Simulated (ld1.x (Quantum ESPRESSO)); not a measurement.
# Pseudopotential generation for Re: PAW, LDA (PW92)

Aim: build the potential from the settings below, then test how well it stands in for the atom: other configurations, scattering, ghost states and the plane-wave cutoff that it needs.

The numbers are computed with ld1.x (Quantum ESPRESSO) 7.5 (LDA (PW92), scalar-relativistic, spin-unpolarised reference atom).

## 1. The atom and the settings

Typed settings, in words:

| Quantity | Value |
| --- | --- |
| element | rhenium (Re, Z = 75) |
| type | PAW |
| frozen core | [Kr] 4d10 4f14 |
| valence charge | 15 |
| reference configuration | 5s2 5p6 5d5 6s1.75 6p0.25 |
| partial waves | 5s (bound): rcut 1.70, rcutus 1.85 bohr; 6s (bound): rcut 1.70, rcutus 1.85 bohr; 5p (bound): rcut 1.85, rcutus 2.05 bohr; 6p (bound): rcut 1.85, rcutus 2.05 bohr; 5d (bound): rcut 1.50, rcutus 1.70 bohr; 5d channel at 0.9 Ry: rcut 1.50, rcutus 1.70 bohr |
| local potential | all-electron potential smoothed inside 1.55 bohr (lloc = -1) |
| core correction | Bessel-smoothed model core, default radius (core density twice the valence density) |
| augmentation charge | PSQ, inside the norm-conserving radii |

## 2. The generation run

Re.in

```
 &input
   title='Re', zed=75., rel=1, dft='PW', iswitch=3,
   config='[Xe] 4f14 5d5 6s1.75 6p0.25',
   nld=3, rlderiv=2.25, eminld=-8.0, emaxld=5.0, deld=0.04
 /
 &inputp
   pseudotype=3, lpaw=.true., tm=.true., lloc=-1, rcloc=1.55,
   nlcc=.true., new_core_ps=.true.,
   which_augfun='PSQ', rmatch_augfun_nc=.true.,
   file_pseudopw='Re.UPF', file_wfcaegen='ae.wfc', file_wfcncgen='nc.wfc', file_beta='beta', file_chi='chi', file_wfcusgen='us.wfc'
 /
6
5S  1  0   2.00   0.00  1.70  1.85  0.0
6S  2  0   1.75   0.00  1.70  1.85  0.0
5P  2  1   6.00   0.00  1.85  2.05  0.0
6P  3  1   0.25   0.00  1.85  2.05  0.0
5D  3  2   5.00   0.00  1.50  1.70  0.0
5D  3  2   0.00   0.90  1.50  1.70  0.0
 &test
   configts(1)='5s2 5p6 5d5 6s1.75 6p0.25'
 /
```

The run is started by

```sh
ld1.x < Re.in > Re.out
```

The output, Re.out (without the banner and most projector matrices):

```text
     Program LD1 v.7.5
     --------------------------- All-electron run ----------------------------

     Re
     scalar relativistic calculation

     atomic number is 75.00
     dft =PW   lsd =0 sic =0 latt =0  beta=0.20 tr2=1.0E-14
     Exchange-correlation= PW
                           (   1   4   0   0   0   0   0)
     mesh =1275 r(mesh) = 100.23444 a.u. xmin = -7.00 dx = 0.01250
     1 Ry =  13.60569312 eV, c = 137.03599908

     n l     nl                  e(Ry)          e(Ha)          e(eV)
     1 0     1S 1( 2.00)     -5263.1118     -2631.5559    -71608.2835
     2 0     2S 1( 2.00)      -912.6381      -456.3190    -12417.0736
     2 1     2P 1( 6.00)      -796.7142      -398.3571    -10839.8490
     3 0     3S 1( 2.00)      -211.2826      -105.6413     -2874.6458
     3 1     3P 1( 6.00)      -177.1078       -88.5539     -2409.6748
     4 0     4S 1( 2.00)       -44.0677       -22.0338      -599.5711
     4 1     4P 1( 6.00)       -32.8542       -16.4271      -447.0039
     3 2     3D 1(10.00)      -138.3112       -69.1556     -1881.8203
     5 0     5S 1( 2.00)        -6.3174        -3.1587       -85.9521
     5 1     5P 1( 6.00)        -3.5027        -1.7513       -47.6563
     4 2     4D 1(10.00)       -18.7875        -9.3938      -255.6172
     4 3     4F 1(14.00)        -3.1632        -1.5816       -43.0372
     5 2     5D 1( 5.00)        -0.4393        -0.2196        -5.9764
     6 0     6S 1( 1.75)        -0.4750        -0.2375        -6.4628
     6 1     6P 1( 0.25)        -0.1234        -0.0617        -1.6785

     final scf error:  3.5E-15 reached in  29 iterations

     Etot =  -33365.115453 Ry,  -16682.557727 Ha, -453955.521868 eV

     Ekin =   36869.437806 Ry,   18434.718903 Ha,  501634.256403 eV
     Encl =  -82613.966648 Ry,  -41306.983324 Ha,-1124020.277882 eV
     Eh   =   13020.905075 Ry,    6510.452538 Ha,  177158.438640 eV
     Exc  =    -641.491687 Ry,    -320.745843 Ha,   -8727.939029 eV

     normalization and overlap integrals

     s(1S/1S) =  1.000000  <r> =   0.0180  <r2> =    0.0004  r(max) =   0.0112
     s(2S/2S) =  1.000000  <r> =   0.0763  <r2> =    0.0069  r(max) =   0.0644
     s(2P/2P) =  1.000000  <r> =   0.0684  <r2> =    0.0057  r(max) =   0.0527
     s(3S/3S) =  1.000000  <r> =   0.1976  <r2> =    0.0446  r(max) =   0.1818
     s(3P/3P) =  1.000000  <r> =   0.1980  <r2> =    0.0454  r(max) =   0.1795
     s(4S/4S) =  1.000000  <r> =   0.4408  <r2> =    0.2194  r(max) =   0.4148
     s(4P/4P) =  1.000000  <r> =   0.4689  <r2> =    0.2501  r(max) =   0.4306
     s(3D/3D) =  1.000000  <r> =   0.1793  <r2> =    0.0377  r(max) =   0.1470
     s(5S/5S) =  1.000000  <r> =   1.0347  <r2> =    1.2031  r(max) =   0.9347
     s(5P/5P) =  1.000000  <r> =   1.2074  <r2> =    1.6536  r(max) =   1.0592
     s(4D/4D) =  1.000000  <r> =   0.5002  <r2> =    0.2899  r(max) =   0.4415
     s(4F/4F) =  1.000000  <r> =   0.5805  <r2> =    0.4193  r(max) =   0.4148
     s(5D/5D) =  1.000000  <r> =   1.9199  <r2> =    4.4756  r(max) =   1.4298
     s(6S/6S) =  1.000000  <r> =   3.0379  <r2> =   10.5473  r(max) =   2.5409
     s(6P/6P) =  1.000000  <r> =   4.5952  <r2> =   24.8347  r(max) =   3.6057

     ------------------------ End of All-electron run ------------------------

     --------------------- Generating PAW atomic setup --------------------

      Generating local potential from pseudized AE potential:
      Matching radius rcloc =   1.5500

      Local pseudo, rcloc= 1.541 Estimated cut-off energy=    10.57 Ry

      Computing core charge for nlcc:

       r > 0.82 : true rho core
      Core charge pseudized with two Bessel functions
      Integrated core pseudo-charge :  29.42
      Wfc-us  5S rcutus= 1.836  Estimated cut-off energy=    16.88 Ry
      Wfc-us  6S rcutus= 1.836  Estimated cut-off energy=    34.31 Ry
      Wfc-us  5P rcutus= 2.029  Estimated cut-off energy=    21.05 Ry
      Wfc-us  6P rcutus= 2.029  Estimated cut-off energy=    39.21 Ry
      Wfc-us  5D rcutus= 1.703  Estimated cut-off energy=    38.99 Ry
      Wfc-us  5D rcutus= 1.703  Estimated cut-off energy=    43.05 Ry

     Required augmentation: PSQ   radius:    2.050000

     Q pseudized with Bessel functions
     Expected ecutrho=     183.9990 due to l1=  2   l2=  2

     Estimated PAW energy = -775.445593 Ryd

     The PAW screened D coefficients
     8.21498     6.77398     0.00000     0.00000     0.00000     0.00000
     6.77398     4.17498     0.00000     0.00000     0.00000     0.00000
     0.00000     0.00000     0.18713     1.48140     0.00000     0.00000
     0.00000     0.00000     1.48140     0.77062     0.00000     0.00000
     0.00000     0.00000     0.00000     0.00000     0.33667     0.27298
     0.00000     0.00000     0.00000     0.00000     0.27298     0.22951

     The PAW descreened D coefficients (US)
     2.83768    -0.12555     0.00000     0.00000     0.00000     0.00000
    -0.12555    -1.02314     0.00000     0.00000     0.00000     0.00000
     0.00000     0.00000     3.50208    -0.43235     0.00000     0.00000
     0.00000     0.00000    -0.43235    -1.63321     0.00000     0.00000
     0.00000     0.00000     0.00000     0.00000     0.42460     0.34789
     0.00000     0.00000     0.00000     0.00000     0.34789     0.29828

     ------------------- End of pseudopotential generation -------------------

     [... the all-electron block is printed once more ...]


     Computing logarithmic derivative in   2.25642
     Computing logarithmic derivative in   2.25642
     Computing the partial wave expansion
     R is outside the sphere for l=    0 j= 0.00
     R is outside the sphere for l=    0 j= 0.00
     R is outside the sphere for l=    1 j= 0.00
     R is outside the sphere for l=    1 j= 0.00
     R is outside the sphere for l=    2 j= 0.00
     R is outside the sphere for l=    2 j= 0.00

     ---------------------- Testing the pseudopotential ----------------------

     Re
     scalar relativistic calculation

     atomic number is 75.00   valence charge is 15.00
     dft = SLA  PW   NOGX NOGC   lsd =0 sic =0 latt =0  beta=0.20 tr2=1.0E-14
     mesh =1275 r(mesh) = 100.23444 xmin = -7.00 dx = 0.01250

     n l     nl             e AE (Ry)        e PS (Ry)    De AE-PS (Ry)
     1 0     5S   1( 2.00)       -6.31736       -6.31730       -0.00006
     2 1     5P   1( 6.00)       -3.50268       -3.50263       -0.00005
     3 2     5D   1( 5.00)       -0.43925       -0.43923       -0.00002
     2 0     6S   1( 1.75)       -0.47501       -0.47500       -0.00001
     3 1     6P   1( 0.25)       -0.12337       -0.12336       -0.00000

     eps = 4.6E-15  iter =  6

     Etot =  -33365.115453 Ry,  -16682.557727 Ha, -453955.521868 eV
     Etotps =  -775.445591 Ry,    -387.722796 Ha,  -10550.474749 eV

     Ekin =     291.973082 Ry,     145.986541 Ha,    3972.496157 eV
     Encl =    -552.665661 Ry,    -276.332831 Ha,   -7519.399384 eV
     Ehrt =     126.738888 Ry,      63.369444 Ha,    1724.370411 eV
     Ecxc =    -641.491900 Ry,    -320.745950 Ha,   -8727.941934 eV
     (Ecc =    -112.760454 Ry,     -56.380227 Ha,   -1534.184130 eV)

     ---------------------- End of pseudopotential test ----------------------
```

Run time: 2.4 s. Hardware: 1 thread of Neoverse-V2, shared host. This counts the later configuration tests of the new file too.

All-electron and pseudo partial waves u(r) = r·R(r), from the program's wave files:

```tsv
r (bohr)	5s AE	5s PS
0.103	0.2038	0.2522
0.205	0.1453	0.4902
0.308	-0.5662	0.7076
0.410	-0.5351	0.8907
0.513	-0.0401	1.0361
0.615	0.4934	1.1364
0.718	0.8874	1.1920
0.820	1.1018	1.2031
0.923	1.1726	1.1739
1.025	1.1429	1.1112
1.128	1.0535	1.0215
1.230	0.9359	0.9151
1.332	0.8094	0.7999
1.435	0.6850	0.6826
1.538	0.5709	0.5712
1.640	0.4710	0.4716
1.743	0.3843	0.3844
1.845	0.3119	0.3119
1.948	0.2510	0.2510
2.050	0.2014	0.2014
2.153	0.1606	0.1606
2.255	0.1280	0.1280
2.358	0.1013	0.1013
2.460	0.0803	0.0803
2.562	0.0635	0.0635
2.665	0.0500	0.0500
```

(Part 1 of 2 ends here.)
